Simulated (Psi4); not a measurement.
**CsF (SMILES [F][Cs]) at CCSD(T)/def2-TZVPP (core potential)**

Aim: the vertical ionisation energy of CsF at CCSD(T)/def2-TZVPP (core potential), from 2 runs. 

The calculation is run with Psi4 1.11.

**1. Starting point**

The species is CsF (2 atoms), meant as a singlet with charge 0. SMILES: `[F][Cs]`. The bond length is the measured one.

Bond lengths: F1–Cs2 2.345 Å.

**2. A single-point energy at CCSD(T)/def2-TZVPP (core potential)**

csf.inp

```
memory 1600 MB

molecule system {
  0 1
  F
  Cs 1 2.345351
  symmetry c1
  no_reorient
  no_com
}

set basis def2-TZVPP
set reference rhf
set puream true
set e_convergence 1e-09
set d_convergence 1e-08
set scf_type pk
set num_frozen_docc 1

energy("ccsd(t)")
```

On the command line:

```
$ psi4 -i csf.inp -o csf.out -n 1
```

csf.out:

```text
[...]
    !!!  WARNING: ECP capability is in beta. Please check occupations closely.  !!!
[...]
  Running in c1 symmetry.
[...]
  Nuclear repulsion =   18.275880268782792
[...]
  Multiplicity = 1
[...]
  Nalpha       = 9
  Nbeta        = 9
[...]
    Number of basis functions: 67
[...]
   @RHF iter   1:  -119.26653809011545   -9.39656e-01   7.98700e-03 DIIS/ADIIS
[...]
   @RHF iter  10:  -119.38101863619870   -1.35003e-12   3.06105e-09 DIIS
[...]
    Orbital Energies [Eh]
    ---------------------
    Doubly Occupied:
       1A    -26.058009     2A     -1.338281     3A     -1.260757
       4A     -0.644371     5A     -0.642788     6A     -0.642788
       7A     -0.423518     8A     -0.423518     9A     -0.404187
[...]
  @RHF Final Energy:  -119.38101863619870
   => Energetics <=
    Nuclear Repulsion Energy =             18.2758802687827924
    One-Electron Energy =                -211.6373639426765862
    Two-Electron Energy =                  73.9804650376950832
    Total Energy =                       -119.3810186361987036
[...]
 Multipole Moments:
 ------------------------------------------------------------------------------------
     Multipole            Electronic (a.u.)      Nuclear  (a.u.)        Total (a.u.)
 ------------------------------------------------------------------------------------
 L = 1.  Multiply by 2.5417464519 to convert [e a0] to [Debye]
 Dipole X            :          0.0000000            0.0000000            0.0000000
 Dipole Y            :         -0.0000000            0.0000000           -0.0000000
 Dipole Z            :         33.1551551          -29.9110066            3.2441485
 Magnitude           :                                                    3.2441485
[...]
      * MP2 total energy                      = -119.793479874440266
[...]
      * CCSD total energy                     = -119.802689252007909
[...]
      * CCSD(T) total energy                  = -119.814448166078307
[...]
```

Wall time 11 s (1 thread of Intel Xeon Platinum 8488C (Sapphire Rapids), shared host); peak memory 0.38 GiB.

**3. The doublet cation**

input.json

```json
{
 "schema_name": "qcschema_input",
 "schema_version": 1,
 "molecule": {
  "schema_name": "qcschema_molecule",
  "schema_version": 2,
  "symbols": ["F", "Cs"],
  "geometry": [0.0, 0.0, 0.0, 0.0, 0.0, 4.43207106],
  "molecular_charge": 1,
  "molecular_multiplicity": 2,
  "fix_symmetry": "c1",
  "fix_com": true,
  "fix_orientation": true
 },
 "driver": "energy",
 "model": {
  "method": "ccsd(t)",
  "basis": "def2-TZVPP"
 },
 "keywords": {
  "reference": "uhf",
  "puream": true,
  "e_convergence": 1e-09,
  "d_convergence": 1e-08,
  "scf_type": "pk",
  "num_frozen_docc": 1,
  "maxiter": 200
 }
}
```

On the command line:

```
$ psi4 --qcschema input.json -n 1 --memory 1600MB
```

stdout:

```text
[...]
    !!!  WARNING: ECP capability is in beta. Please check occupations closely.  !!!
[...]
  Running in c1 symmetry.
[...]
  Nuclear repulsion =   18.275880260818742
[...]
  Multiplicity = 2
[...]
  Nalpha       = 9
  Nbeta        = 8
[...]
    Number of basis functions: 67
[...]
   @UHF iter   1:  -118.96712205892561   -6.40272e-01   4.58175e-03 ADIIS/DIIS
[...]
   @UHF iter  13:  -119.10843407486794   -1.13687e-12   5.15401e-09 DIIS
[...]
   @S^2 Observed:                7.555519190E-01
[...]
    Orbital Energies [Eh]
    ---------------------
    Alpha Occupied:
       1A    -26.619855     2A     -1.898086     3A     -1.503097
       4A     -1.091532     5A     -0.953084     6A     -0.953084
       7A     -0.858145     8A     -0.858145     9A     -0.832581
    Alpha Virtual:
      10A     -0.122324    11A     -0.081906    12A     -0.081906
      13A     -0.078750    14A     -0.063411    15A     -0.063411
      16A     -0.057885    17A     -0.057885    18A     -0.053385
      19A     -0.040731    20A     -0.007763    21A     -0.007763
      22A     -0.002155    23A     -0.002155    24A      0.021692
      25A      0.222399    26A      0.222399    27A      0.246958
[...]
  @UHF Final Energy:  -119.10843407486794
   => Energetics <=
    Nuclear Repulsion Energy =             18.2758802608187416
    One-Electron Energy =                -205.0483917368709967
    Two-Electron Energy =                  67.6640774011843007
    Total Energy =                       -119.1084340748679438
  UHF NO Occupations:
  HONO-2 :    7  A 1.9991768
  HONO-1 :    8  A 1.9987148
[...]
 Multipole Moments:
 ------------------------------------------------------------------------------------
     Multipole            Electronic (a.u.)      Nuclear  (a.u.)        Total (a.u.)
 ------------------------------------------------------------------------------------
 L = 1.  Multiply by 2.5417464519 to convert [e a0] to [Debye]
 Dipole X            :         -0.0000010            0.0000000           -0.0000010
 Dipole Y            :          0.0000000            0.0000000            0.0000000
 Dipole Z            :        -35.5591445           39.8886395            4.3294951
 Magnitude           :                                                    4.3294951
[...]
      * MP2 total energy                      = -119.443580026571041
[...]
      * CCSD total energy                     = -119.469413704009568
[...]
      * CCSD(T) total energy                     = -119.477471963289773
[...]
```

The result, in JSON:

```text
{
 "driver": "energy",
 "model": {
  "method": "ccsd(t)",
  "basis": "def2-TZVPP"
 },
 "success": true,
 "return_result": -119.47747196328977,
 "properties": {
  "calcinfo_nbasis": 67,
  "calcinfo_nmo": 67,
  "calcinfo_nalpha": 9,
  "calcinfo_nbeta": 8,
  "calcinfo_natom": 2,
  "nuclear_repulsion_energy": 18.27588026081874,
  "return_energy": -119.47747196328977,
  "scf_one_electron_energy": -205.048391736871,
  "scf_two_electron_energy": 67.6640774011843,
  "scf_dipole_moment": [-9.503728973331648e-07, 7.694797353334752e-09, 4.32949507853899],
  "scf_total_energy": -119.10843407486794,
  "scf_iterations": 13,
  "mp2_same_spin_correlation_energy": -0.08398101742776662,
  "mp2_opposite_spin_correlation_energy": -0.25116493427538683,
  "mp2_singles_energy": -6.346139392175783e-29,
  "mp2_doubles_energy": -0.3351459517031534,
  "mp2_correlation_energy": -0.3351459517031534,
  "mp2_total_energy": -119.44358002657104,
  "ccsd_same_spin_correlation_energy": -0.08175601718091016,
  "ccsd_opposite_spin_correlation_energy": -0.2792236119607689,
  "ccsd_singles_energy": 1.3533045502827865e-17,
  "ccsd_doubles_energy": -0.360979629141679,
  "ccsd_correlation_energy": -0.360979629141679,
  "ccsd_total_energy": -119.46941370400957,
  "ccsd_iterations": 17,
  "ccsd_prt_pr_correlation_energy": -0.3690378884218841,
  "ccsd_prt_pr_total_energy": -119.47747196328977
 }
}
```

Run time: 23 s. Hardware: 1 thread of Intel Xeon Platinum 8488C (Sapphire Rapids), shared host; peak memory 0.4 GiB.

**4. Outcome**

At CCSD(T)/def2-TZVPP (core potential), 1 core orbital frozen:

| quantity | value |
| --- | --- |
| singlet CsF: total energy | -119.81445 Eh |
| singlet CsF: HOMO energy (Hartree–Fock orbitals) | -11.00 eV |
| singlet CsF: LUMO energy (Hartree–Fock orbitals) | 0.04 eV |
| singlet CsF: HOMO–LUMO gap (Hartree–Fock orbitals) | 11.04 eV |
| singlet CsF: correlation energy (1 core orbital frozen) | -433.4 mEh |
| singlet CsF: (T) correction | -11.76 mEh |
| singlet CsF: T1 diagnostic | 0.012 |
| doublet cation: total energy | -119.47747 Eh |
| doublet cation: HOMO energy (Hartree–Fock orbitals) (highest over α and β) | -22.66 eV |
| doublet cation: LUMO energy (Hartree–Fock orbitals) (lowest over α and β) | -4.72 eV |
| doublet cation: correlation energy (1 core orbital frozen) | -369.0 mEh |
| doublet cation: (T) correction | -8.06 mEh |
| doublet cation: ⟨S²⟩ of the reference determinant | 0.756 |
| doublet cation: T1 diagnostic | 0.019 |
| vertical ionisation energy (to the doublet cation) | 9.170 eV |

The vertical ionisation energy comes to 9.17 eV (885 kJ/mol). The triples (singlet CsF) make up 2.7 % of the correlation energy. The triples (doublet cation) make up 2.2 % of the correlation energy.
